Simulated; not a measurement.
**YNb2O5: one candidate of a structure search**

Aim: relax a trial structure of YNb2O5 and see where it ends.

Method: DFT PBE, scalar-relativistic, plane waves, PAW.

1 further run of the same task is left out (set aside as unsound or not needed).

### Step 1. The structure to begin with

Symmetry: P6/mmm, No. 191, hexagonal system. Conventional cell: a = 7.480 Å, b = 7.480 Å, c = 4.322 Å, α = 90.00°, β = 90.00°, γ = 120.00°. Y (site symmetry 6/mmm) is surrounded by 18 O at 4.32 Å and 2 Y at 4.32 Å. Around Nb (site symmetry -6m2) lie 5 O at 2.16 Å. O (site symmetry -6m2) has 2 Nb at 2.16 Å as nearest neighbours. O (site symmetry mmm) has 2 Nb at 2.16 Å as nearest neighbours.

Structure file:

```
Y Nb O
1.0
     7.48048    0.00000    0.00000
    -3.74024    6.47828    0.00000
     0.00000    0.00000    4.32239
Y Nb O
1 2 5
Direct
  0.00000 0.00000 0.00000
  0.33333 0.66667 0.50000
  0.66667 0.33333 0.50000
  0.33333 0.66667 0.00000
  0.00000 0.50000 0.50000
  0.50000 0.50000 0.50000
  0.50000 0.00000 0.50000
  0.66667 0.33333 0.00000
```

The cell is invented: 5-connected net, bridging atoms on its edges, guests in its cages (P6/mmm, No. 191). Lengths come from tabulated atomic sizes and are only a guess.

### Step 2. A first look at the guess

input.yaml reads:

```yaml
crystal:
  lattice:
    - [7.48047714, 0.0, 0.0]
    - [-3.74023857, 6.47828324, 0.0]
    - [0.0, 0.0, 4.32239026]
  atoms:
    - { symbol: "Y", position: [0.0, 0.0, 0.0] }
    - { symbol: Nb, position: [0.33333333, 0.66666667, 0.5] }
    - { symbol: Nb, position: [0.66666667, 0.33333333, 0.5] }
    - { symbol: O, position: [0.33333333, 0.66666667, 0.0] }
    - { symbol: O, position: [0.0, 0.5, 0.5] }
    - { symbol: O, position: [0.5, 0.5, 0.5] }
    - { symbol: O, position: [0.5, 0.0, 0.5] }
    - { symbol: O, position: [0.66666667, 0.33333333, 0.0] }
basis:
  ecutwfc: 420
kpoints:
  mp_grid: { grid: [3, 3, 4] }
hamiltonian:
  xc: pbe
scf:
  occupations: { method: gaussian, width: 0.1 }
  lower_state_search: "off"
output:
  forces: true
  stress: true
  eigenvalues: true
```

Launch:

```
$ dft run input.yaml --threads 1 --pin off --max-ram 2560MiB --backend cpu --events-out ev --progress --plain --runs-dir out
```

Log, cut to the lines that bear on the results:

```text
[...]
SCF converged after 10 iterations
Free energy (F): -15788.613578 eV
[...]
E sigma→0 (E₀):  -15788.596269 eV
Entropy (-TS):   -0.034618 eV (-4.327 meV/atom)
Fermi energy:    4.464194 eV
[...]
--- Forces (eV/Å), atoms counted from 1 ---
  atom   1  Y      0.00000000     0.00000000     0.00000000
  atom   2  Nb    -0.00000000     0.00000000     0.00000000
  atom   3  Nb    -0.00000000    -0.00000000     0.00000000
  atom   4  O     -0.00000000    -0.00000000     0.00000000
  atom   5  O      0.00000000     0.00000000     0.00000000
  atom   6  O      0.00000000    -0.00000000     0.00000000
  atom   7  O     -0.00000000     0.00000000     0.00000000
  atom   8  O      0.00000000     0.00000000     0.00000000
[...]
--- Stress (GPa, compression-positive) ---
      -19.615692      -0.000000       0.000000
        0.000000     -19.615692       0.000000
        0.000000       0.000000     -24.018171
  P = ⅓ Tr σ = -21.0832 GPa (-210.832 kbar)
--- Band table (eV; the first three rows and the last of 9) ---
[...]
```

Run time: 6.2 s. Hardware: 1 thread of Intel Xeon at 2.70GHz, shared host; peak memory 0.48 GiB.

From the probe: pressure -21.1 GPa, largest force 0.00 eV/Å, gap on this mesh none (metal). A guess like this is first relaxed loosely on the coarse mesh.

### Step 3. Rough relaxation on the coarse mesh

Changes to input.yaml since step 2:

```diff
@@ -27 +27,9 @@
   eigenvalues: true
+  populations: true
+magnetization:
+  spin_polarized: true
+relax:
+  adjacent_minimum: "off"
+  f_tol: 0.04
+  max_steps: 70
+  cell: { stress_tol: 0.4 }
```

Launch:

```
$ dft run input.yaml --threads 1 --pin off --max-ram 2560MiB --backend cpu --events-out ev --progress --plain --runs-dir out
```

Log:

```text
Warning: RAYON_NUM_THREADS=1 ignored (pool sized by the plan → 1); use --threads N
band count auto-derived: 45 (N_el = 67.0; filled up to band 34; 42 by the electrons, moments and atoms)
Engine: dft, x86_64-unknown-linux-gnu
Pseudopotentials: kind: paw
Pseudopotential: Y, paw, valence charge 11, recommended cutoff 420 eV (normal), Y.paw
Pseudopotential: Nb, paw, valence charge 13, recommended cutoff 420 eV (normal), Nb.paw
Pseudopotential: O, paw, valence charge 6, recommended cutoff 420 eV (normal), O.paw
Functional definition: PBE
  parameter kappa = 0.804
  parameter beta = 0.06672455060314922
  exchange = pbe_x(kappa = kappa, mu = beta*pi^2/3)
  correlation = pbe_c(beta = beta)
Crystal: 8 atoms, lattice volume = 209.466 Å³
Basis set: ecut = 420 eV, 4107 PW (Γ), exchange–correlation on 108×108×60 points (8 copies of the dense FFT grid, shifted against one another)
Bands: 45, of which v1, the nominal top of the filled ones, is band 34 counted from 1 (33 counted from 0)
Symmetry: 24 space group operations
Space group: P6/mmm (ITA 191), of the structure as read, at distance tolerance 5.9e-5 Å
k-points: 9 of 36
Non-local potential: Y, projectors of the file, l = 0: 3, l = 1: 2, l = 2: 2, l = 3: 1
Non-local potential: Nb, projectors of the file, l = 0: 3, l = 1: 2, l = 2: 2, l = 3: 1
Non-local potential: O, projectors of the file, l = 0: 2, l = 1: 2, l = 2: 1
PAW form: soft (Blöchl's): semilocal exchange-correlation on the pseudo side does not see the compensation charge
PAW one-centre angular grid: Y, 590 points (default); XC on 64 Gauss nodes
PAW one-centre angular grid: Nb, 590 points (default); XC on 64 Gauss nodes
PAW one-centre angular grid: O, 110 points (default); XC on 64 Gauss nodes
Initial density: superposition of atomic densities (chi_scale 0.1, normalization cell, long waves kept (reshape's long-wave potential 0.28 eV rms))
Initial wavefunctions: pseudopotential atomic-orbital guess
Functional: x = pbe(κ = 0.804, μ = 0.2195149727645171), c = pbe(β = 0.06672455060314922)
SCF iter   1: F=—  HF=-15792.324341 eV  |F-HF|=—  |Δ(HF+E_count)|=         —  Δρ=3.15e-2 (↑3.15e-2 ↓3.15e-2)  dr2=2.13e1  dr2_m=0.00e0  M=0.000 μB ∫|m|=0.000 μB  β_m=0.30  ethr=3.10e-3  ⟨swp⟩=5.8  Hψ=1461  notcnv=0
preconditioner: auto → Kerker (q_TF=auto, 2.256 Å⁻¹)  [metal: Δε(μ)=0.073 eV  Ē_g=7.585 eV  σ=0.100 eV  W_gap=0.36  n_scr=44 (ndim 8)  ℏωp=16.8 eV  f_vac=0.015  D(μ)=8.88/eV (n_scr^D=68)]
spin=Collinear: Kerker preconditioning applied to the charge; magnetization (m = ρ↑ − ρ↓) channel mixes plain (no charge-response kernel on spin).
SCF iter   2: F=—  HF=-15789.765037 eV  |F-HF|=—  |Δ(HF+E_count)|=    2.56e0  Δρ=2.16e-2 (↑2.16e-2 ↓2.16e-2)  dr2=1.01e1  dr2_m=0.00e0  M=0.000 μB ∫|m|=0.000 μB  β_m=0.52  ethr=3.10e-3  ⟨swp⟩=2.3  Hψ=711  notcnv=0  defer=27
SCF iter   3: F=—  HF=-15789.093421 eV  |F-HF|=—  |Δ(HF+E_count)|=   6.72e-1  Δρ=1.23e-2 (↑1.23e-2 ↓1.23e-2)  dr2=3.40e0  dr2_m=0.00e0  M=0.000 μB ∫|m|=0.000 μB  β_m=0.48  ethr=3.10e-3  ⟨swp⟩=3.4  Hψ=932  notcnv=0  defer=19
SCF iter   4: F=—  HF=-15781.747409 eV  |F-HF|=—  |Δ(HF+E_count)|=    7.35e0  Δρ=4.74e-2 (↑3.57e-2 ↓4.74e-2)  dr2=9.01e0  dr2_m=2.33e0  M=7.213 μB ∫|m|=7.213 μB  ethr=3.10e-3  ⟨swp⟩=2.3  Hψ=540  notcnv=0  defer=22
Mixer restart at iter 4: flushing history
SCF iter   5: F=—  HF=-15787.342311 eV  |F-HF|=—  |Δ(HF+E_count)|=         —  Δρ=2.68e-2 (↑2.45e-2 ↓2.68e-2)  dr2=7.71e-1  dr2_m=1.20e0  M=2.527 μB ∫|m|=2.659 μB  β_m=0.48  ethr=3.10e-3  ⟨swp⟩=3.5  Hψ=1626  notcnv=0  defer=54
SCF iter   6: F=—  HF=-15788.068256 eV  |F-HF|=—  |Δ(HF+E_count)|=   7.26e-1  Δρ=1.70e-2 (↑1.70e-2 ↓1.65e-2)  dr2=3.19e-1  dr2_m=5.01e-1  M=1.815 μB ∫|m|=1.922 μB  β_m=0.73  ethr=1.15e-3  ⟨swp⟩=2.3  Hψ=1317  notcnv=0  defer=64
SCF iter   7: F=—  HF=-15788.481571 eV  |F-HF|=—  |Δ(HF+E_count)|=   4.13e-1  Δρ=9.39e-3 (↑6.64e-3 ↓9.39e-3)  dr2=2.73e-1  dr2_m=8.71e-2  M=1.292 μB ∫|m|=1.373 μB  β_m=0.86  ethr=4.76e-4  ⟨swp⟩=2.9  Hψ=1490  notcnv=0  defer=59
SCF iter   8: F=—  HF=-15788.649717 eV  |F-HF|=—  |Δ(HF+E_count)|=   1.68e-1  Δρ=7.49e-3 (↑7.49e-3 ↓5.91e-3)  dr2=3.57e-1  dr2_m=7.18e-3  M=0.879 μB ∫|m|=0.961 μB  β_m=0.72  ethr=4.08e-4  ⟨swp⟩=2.5  Hψ=1475  notcnv=0  defer=48
SCF iter   9: F=—  HF=-15788.624793 eV  |F-HF|=—  |Δ(HF+E_count)|=   2.49e-2  Δρ=1.77e-3 (↑1.74e-3 ↓1.77e-3)  dr2=3.42e-2  dr2_m=2.11e-3  M=0.802 μB ∫|m|=0.876 μB  β_m=0.86  ethr=4.08e-4  ⟨swp⟩=2.1  Hψ=1232  notcnv=0  defer=54
SCF iter  10: F=—  HF=-15788.633743 eV  |F-HF|=—  |Δ(HF+E_count)|=   8.95e-3  Δρ=9.10e-4 (↑8.46e-4 ↓9.10e-4)  dr2=8.74e-3  dr2_m=2.07e-4  M=0.771 μB ∫|m|=0.825 μB  β_m=0.91  ethr=5.10e-5  ⟨swp⟩=2.0  Hψ=1196  notcnv=0  defer=52
SCF iter  11: F=—  HF=-15788.635157 eV  |F-HF|=—  |Δ(HF+E_count)|=   1.41e-3  Δρ=8.45e-4 (↑8.45e-4 ↓7.18e-4)  dr2=6.88e-3  dr2_m=1.49e-4  M=0.767 μB ∫|m|=0.814 μB  β_m=0.81  ethr=1.30e-5  ⟨swp⟩=2.0  Hψ=1168  notcnv=0  defer=50
SCF iter  12: F=—  HF=-15788.634988 eV  |F-HF|=—  |Δ(HF+E_count)|=   1.69e-4  Δρ=4.65e-4 (↑4.65e-4 ↓3.29e-4)  dr2=2.30e-3  dr2_m=5.70e-5  M=0.756 μB ∫|m|=0.800 μB  β_m=0.82  ethr=1.03e-5  ⟨swp⟩=2.0  Hψ=1037  notcnv=0  defer=50
SCF iter  13: F=—  HF=-15788.635107 eV  |F-HF|=—  |Δ(HF+E_count)|=   1.18e-4  Δρ=2.49e-4 (↑2.49e-4 ↓1.71e-4)  dr2=2.61e-4  dr2_m=5.68e-5  M=0.731 μB ∫|m|=0.770 μB  β_m=0.91  ethr=3.43e-6  ⟨swp⟩=2.0  Hψ=1110  notcnv=0  defer=50
SCF iter  14: F=—  HF=-15788.635247 eV  |F-HF|=—  |Δ(HF+E_count)|=   1.41e-4  Δρ=8.09e-5 (↑8.09e-5 ↓7.10e-5)  dr2=3.10e-5  dr2_m=8.11e-6  M=0.729 μB ∫|m|=0.766 μB  β_m=0.96  ethr=3.89e-7  ⟨swp⟩=2.0  Hψ=1056  notcnv=0  defer=50
SCF iter  15: F=—  HF=-15788.635371 eV  |F-HF|=—  |Δ(HF+E_count)|=   1.24e-4  Δρ=3.79e-5 (↑3.79e-5 ↓3.55e-5)  dr2=2.83e-6  dr2_m=2.13e-6  M=0.722 μB ∫|m|=0.755 μB  β_m=0.98  ethr=4.62e-8  ⟨swp⟩=2.0  Hψ=1310  notcnv=0  defer=49
SCF iter  16: F=—  HF=-15788.635380 eV  |F-HF|=—  |Δ(HF+E_count)|=   8.72e-6  Δρ=2.23e-5 (↑1.73e-5 ↓2.23e-5)  dr2=1.14e-6  dr2_m=6.68e-7  M=0.716 μB ∫|m|=0.747 μB  β_m=0.99  ethr=4.23e-9  ⟨swp⟩=2.2  Hψ=1390  notcnv=0  defer=49
SCF iter  17: F=—  HF=-15788.635382 eV  |F-HF|=—  |Δ(HF+E_count)|=   2.38e-6  Δρ=1.35e-5 (↑1.04e-5 ↓1.35e-5)  dr2=1.92e-7  dr2_m=2.39e-7  M=0.713 μB ∫|m|=0.743 μB  β_m=0.99  ethr=1.70e-9  ⟨swp⟩=2.0  Hψ=1377  notcnv=0  defer=49
SCF iter  18: F=—  HF=-15788.635383 eV  |F-HF|=—  |Δ(HF+E_count)|=   1.03e-6  Δρ=1.01e-5 (↑1.01e-5 ↓4.70e-6)  dr2=3.49e-7  dr2_m=5.64e-8  M=0.710 μB ∫|m|=0.739 μB  β_m=1.00  ethr=1.49e-10  ⟨swp⟩=10.2  Hψ=3543  notcnv=0
SCF iter  19: F=—  HF=-15788.635383 eV  |F-HF|=—  |Δ(HF+E_count)|=   2.40e-7  Δρ=8.40e-6 (↑4.69e-6 ↓8.40e-6)  dr2=4.35e-7  dr2_m=1.74e-8  M=0.709 μB ∫|m|=0.737 μB  β_m=0.94  ethr=2.87e-10  ⟨swp⟩=2.1  Hψ=1321  notcnv=0
iter 20 did not close the SCF: its close was put off for a magnetic moment that had not settled (scf_convergence_deferred on its scf_iter line)
SCF iter  20: F=-15788.635383 eV  HF=-15788.635383 eV  |F-HF|=8.16e-9  |Δ(HF+E_count)|=   7.75e-8  Δρ=2.97e-6 (↑1.78e-6 ↓2.97e-6)  dr2=4.13e-8  dr2_m=3.14e-9  M=0.709 μB ∫|m|=0.737 μB  β_m=0.97  ethr=1.49e-10  ⟨swp⟩=2.4  Hψ=2619  notcnv=0
iter 21 did not close the SCF: its close was put off for a magnetic moment that had not settled (scf_convergence_deferred on its scf_iter line)
SCF iter  21: F=-15788.635383 eV  HF=-15788.635383 eV  |F-HF|=2.96e-8  |Δ(HF+E_count)|=   3.31e-8  Δρ=2.24e-6 (↑2.14e-6 ↓2.24e-6)  dr2=3.65e-8  dr2_m=3.18e-10  M=0.708 μB ∫|m|=0.736 μB  β_m=0.72  ethr=6.16e-11  ⟨swp⟩=2.2  Hψ=2525  notcnv=0
SCF iter  22: F=-15788.635383 eV  HF=-15788.635383 eV  |F-HF|=1.16e-9  |Δ(HF+E_count)|=   1.71e-9  Δρ=4.31e-7 (↑4.13e-7 ↓4.31e-7)  dr2=2.43e-9  dr2_m=6.22e-11  M=0.708 μB ∫|m|=0.736 μB  ethr=5.45e-11  ⟨swp⟩=2.2  Hψ=2226  notcnv=0
SCF 1 converged in 22 iterations: F = -15788.635383 eV  dr2 = 2.43e-9
relax step   1: F+E_penalty+E_count = -15788.63538335 eV  Δ(F+E_penalty+E_count) = +0.000e0 eV  max|allowed force component| = 3.668e-17 eV/Å  Δτ_max = 0.0000 Å  P = -21.011 GPa  Ω = 209.466 Å³  (22 SCF iters, dr2 threshold 1.00e-7 eV, accepted)
[... from here on, the SCF cycles and remarks between the steps are left out ...]
relax step   2: F+E_penalty+E_count = -15791.88045157 eV  Δ(F+E_penalty+E_count) = -3.245e0 eV  max|allowed force component| = 1.352e-17 eV/Å  Δτ_max = 0.0000 Å  P = -16.382 GPa  Ω = 182.834 Å³  energy of the carried Pulay correction = +5.186e-2 eV  (12 SCF iters, dr2 threshold 8.00e-7 eV, accepted)
relax step   3: F+E_penalty+E_count = -15793.79657234 eV  Δ(F+E_penalty+E_count) = -1.916e0 eV  max|allowed force component| = 7.232e-17 eV/Å  Δτ_max = 0.0000 Å  P = -4.999 GPa  Ω = 157.203 Å³  energy of the carried Pulay correction = +1.088e-1 eV  (21 SCF iters, dr2 threshold 8.00e-7 eV, accepted)
relax step   4: F+E_penalty+E_count = -15793.92943560 eV  Δ(F+E_penalty+E_count) = -1.329e-1 eV  max|allowed force component| = 1.684e-17 eV/Å  Δτ_max = 0.0000 Å  P = +2.827 GPa  Ω = 146.613 Å³  energy of the carried Pulay correction = +1.344e-1 eV  (9 SCF iters, dr2 threshold 8.00e-7 eV, accepted)
relax step   5: F+E_penalty+E_count = -15793.96052262 eV  Δ(F+E_penalty+E_count) = -3.109e-2 eV  max|allowed force component| = 1.462e-16 eV/Å  Δτ_max = 0.0000 Å  P = +0.017 GPa  Ω = 149.954 Å³  energy of the carried Pulay correction = +1.262e-1 eV  (7 SCF iters, dr2 threshold 8.00e-7 eV, accepted)
relax step   6: F+E_penalty+E_count = -15793.93297528 eV  Δ(F+E_penalty+E_count) = +2.755e-2 eV  max|allowed force component| = 1.481e-16 eV/Å  Δτ_max = 0.0000 Å  P = -0.374 GPa  Ω = 149.954 Å³  stress off target by 4.30e-1 GPa  SCF on the basis re-selected at this cell (its energy is not comparable with the rows above)  (8 SCF iters)
relax step   7: F+E_penalty+E_count = -15793.93456592 eV  Δ(F+E_penalty+E_count) = -1.591e-3 eV  max|allowed force component| = 6.426e-17 eV/Å  Δτ_max = 0.0000 Å  P = +0.044 GPa  Ω = 149.499 Å³  energy of the carried Pulay correction = +1.123e-3 eV  (6 SCF iters, dr2 threshold 4.62e-7 eV, accepted)
relax step   8: F+E_penalty+E_count = -15793.93320714 eV  Δ(F+E_penalty+E_count) = +1.359e-3 eV  max|allowed force component| = 4.568e-17 eV/Å  Δτ_max = 0.0000 Å  P = +0.032 GPa  Ω = 149.499 Å³  stress off target by 9.99e-2 GPa  SCF on the basis re-selected at this cell (its energy is not comparable with the rows above)  (5 SCF iters)
basis re-selected at this cell: Δ(F+E_penalty+E_count) = +1.359e-3 eV, ΔP = -0.012 GPa vs the last step (what re-selecting the basis moved, of the pressure what is left beyond the Pulay correction that the steps carried, after the strain that the cell walked since its last selection, with what the two solves' SCF thresholds leave and, on support functions, any second-order correction that the steps lacked; it is no measure of the basis error at this ecutwfc). This SCF's stress stands 9.99e-2 GPa from its target on what of the cell is left free (relax.cell.stress_tol is 4.00e-1 GPa) and its largest allowed force component is 4.57e-17 eV/Å (relax.f_tol is 4.00e-2 eV/Å): within both
SCF converged after 5 iterations
Magnetization: -0.0000 μB (33.5000 up, 33.5000 down)
Absolute magnetization: 0.0000 μB (∫|ρ↑−ρ↓|, with the PAW one-centre terms)
Spin contamination: 0.0000 ħ² per cell (⟨S²⟩ above its minimum at these occupations)
Per-site moments (μB) at R_I (Å): [(-4.953902809464635e-6, 1.5814169561308948), (-2.157757209459854e-7, 0.7907084780654472), (-2.1577572093782795e-7, 0.7907084780654473), (1.0286337130299068e-8, 0.8074876850883586), (-1.4813110862351386e-7, 0.7907084780654473), (-1.48131108589541e-7, 0.7907084780654474), (-1.4813110875008684e-7, 0.7907084780654472), (1.0286337106047274e-8, 0.8074876850883586)]
Free energy (F): -15793.933207 eV
Harris-Foulkes:  -15793.933207 eV  (|F-HF|=1.36e-9)
Internal energy: -15793.906804 eV  (E = F + TS)
E sigma→0 (E₀):  -15793.920006 eV
Entropy (-TS):   -0.026403 eV (-3.300 meV/atom)
Fermi energy:    8.351503 eV
--- Per-component energies (eV) ---
  E_band       = -665.148783
  E_kinetic    = 1960.607264
  E_local      = -6010.586995  (includes V_loc(G=0)·N_el)
  E_nonlocal   = 521.685794
  E_hartree    = 2197.770071
  E_xc         = -888.821199
  E_vxc        = -1089.194198  (∫ρ·V_xc dr)
  E_paw        = -9759.482462  (= ΣΔE_a)
  E_vpaw       = -443.212518  (= ΣTr[D̂ρ^β])
  E_aug_tail   = 0.012187  (compensation charges beyond the density's cutoff)
  E_ewald      = -3815.091465
  E_smearing   = -0.026403  (= −TS)
  E_closure    = -0.000000  (closes the sum)
  Σ components = -15793.933207   (vs F -15793.933207, Δ=0.00e0)
--- Forces (eV/Å), atoms counted from 1 ---
  atom   1  Y      0.00000000    -0.00000000     0.00000000
  atom   2  Nb    -0.00000000     0.00000000    -0.00000000
  atom   3  Nb    -0.00000000    -0.00000000     0.00000000
  atom   4  O     -0.00000000    -0.00000000    -0.00000000
  atom   5  O     -0.00000000     0.00000000     0.00000000
  atom   6  O      0.00000000     0.00000000     0.00000000
  atom   7  O      0.00000000    -0.00000000     0.00000000
  atom   8  O     -0.00000000     0.00000000     0.00000000
  max |Σ_I F_I| component: 3.18e-17 eV/Å
--- Stress (GPa, compression-positive) ---
       -0.001457       0.000000       0.000000
        0.000000      -0.001457       0.000000
        0.000000       0.000000       0.099928
  P = ⅓ Tr σ = 0.0323 GPa (0.323 kbar)
--- Band table (eV; the first three rows and the last of 18) ---
  k-point 0 ↑: bands = ["-48.6015", "-48.5952", "-36.9868", "-25.0469", "-25.0469", "-24.8649", "-24.8649", "-24.6128", "-24.5994", "-17.0108", "-17.0108", "-16.5208", "-11.6790", "-10.9653", "-10.9650", "-10.7994", "-10.7994", "0.8923", "0.9485", "0.9485", "2.9079", "2.9079", "3.1866", "3.1866", "3.5831", "3.8433", "4.1485", "4.1485", "4.7346", "4.8797", "4.8797", "5.2113", "6.0148", "7.7833", "7.7833", "8.2671", "8.2671", "8.3879", "9.4785", "9.4785", "9.7096", "9.7096", "10.1381", "10.1381", "11.4311"]
[... 3 lines left out ...]
--- Relaxed structure (6 steps of the walk, 6 accepted, 2 SCFs on fresh bases) ---
  F+E_penalty+E_count = -15793.93320714 eV   max|allowed force component| = 4.568e-17 eV/Å   (the final SCF, on the basis selected at the relaxed cell)
  cell:  # Å, volume = 149.4991 Å³
    - [6.640229129623352, 9.056536695237646e-33, 1.618502163309071e-33]
    - [-3.320114564811676, 5.750607113203254, -5.575565163065106e-33]
    - [9.352074544455381e-34, -3.180143381393258e-33, 3.915091806489011]
  atoms:
    - { symbol: Y, position: [1.2847701957789106e-34, -1.5793540439546258e-35, 1.6472184286297693e-83] }
    - { symbol: Nb, position: [0.33333333333333337, 0.6666666666666667, 0.5] }
    - { symbol: Nb, position: [0.6666666666666667, 0.33333333333333337, 0.5] }
    - { symbol: O, position: [0.33333333333333337, 0.6666666666666667, 1.7105694144590052e-49] }
    - { symbol: O, position: [6.783268809540044e-35, 0.5, 0.5] }
    - { symbol: O, position: [0.5, 0.5, 0.5] }
    - { symbol: O, position: [0.5, 4.118707604822846e-35, 0.5] }
    - { symbol: O, position: [0.6666666666666667, 0.33333333333333337, 1.282927060844254e-49] }
--- Löwdin populations: 8 sites ---
  site symbol       q [e]    m [muB]
     0      Y     10.3465    -0.0000
     1     Nb     11.6460    -0.0000
     2     Nb     11.6460    -0.0000
     3      O      6.6332     0.0000
     4      O      6.5861    -0.0000
     5      O      6.5861    -0.0000
     6      O      6.5861    -0.0000
     7      O      6.6332     0.0000
  spilling = 0.005029 (of n_electrons = 67.000000)
```

It took 1.9 min on 1 thread of Intel Xeon at 2.70GHz, shared host; peak memory 0.61 GiB.

The steps of the relaxation:

| step | energy from step 1 (eV/cell) | largest force component (eV/Å) | pressure (GPa) | volume (Å³) |
| --- | --- | --- | --- | --- |
| 1 | 0.0000 | 0.0000 | -21.01 | 209.47 |
| 2 | -3.2451 | 0.0000 | -16.38 | 182.83 |
| 3 | -5.1612 | 0.0000 | -5.00 | 157.20 |
| 4 | -5.2941 | 0.0000 | 2.83 | 146.61 |
| 5 | -5.3251 | 0.0000 | 0.02 | 149.95 |
| 6 | -5.2976 | 0.0000 | -0.37 | 149.95 |
| 7 | -5.2992 | 0.0000 | 0.04 | 149.50 |
| 8 | -5.2978 | 0.0000 | 0.03 | 149.50 |

Step 1 is the start. Steps 6, 8 each repeat the geometry before them on a plane-wave basis chosen anew, so the energy can jump there without any move.

|  | before | after | change |
| --- | --- | --- | --- |
| a (Å) | 7.480 | 6.640 | -11.2 % |
| b (Å) | 7.480 | 6.640 | -11.2 % |
| c (Å) | 4.322 | 3.915 | -9.4 % |
| volume (Å³/atom) | 26.18 | 18.69 | -28.6 % |
| shortest distance (Å) | 2.159 | 1.917 | -11.2 % |
| space group (0.01 Å) | P6/mmm | P6/mmm | same |

Forces and stress were held to the start's 24 operations: a distortion of lower symmetry was not tested.

By site:

| atom | Löwdin electrons |
| --- | --- |
| Y1 | 10.35 |
| Nb2 | 11.65 |
| Nb3 | 11.65 |
| O4 | 6.63 |
| O5 | 6.59 |
| O6 | 6.59 |
| O7 | 6.59 |
| O8 | 6.63 |

The Löwdin counts miss 0.34 of the 67 electrons, which the atomic orbitals do not span, so they are no charges.

[end of part 1 of 2]
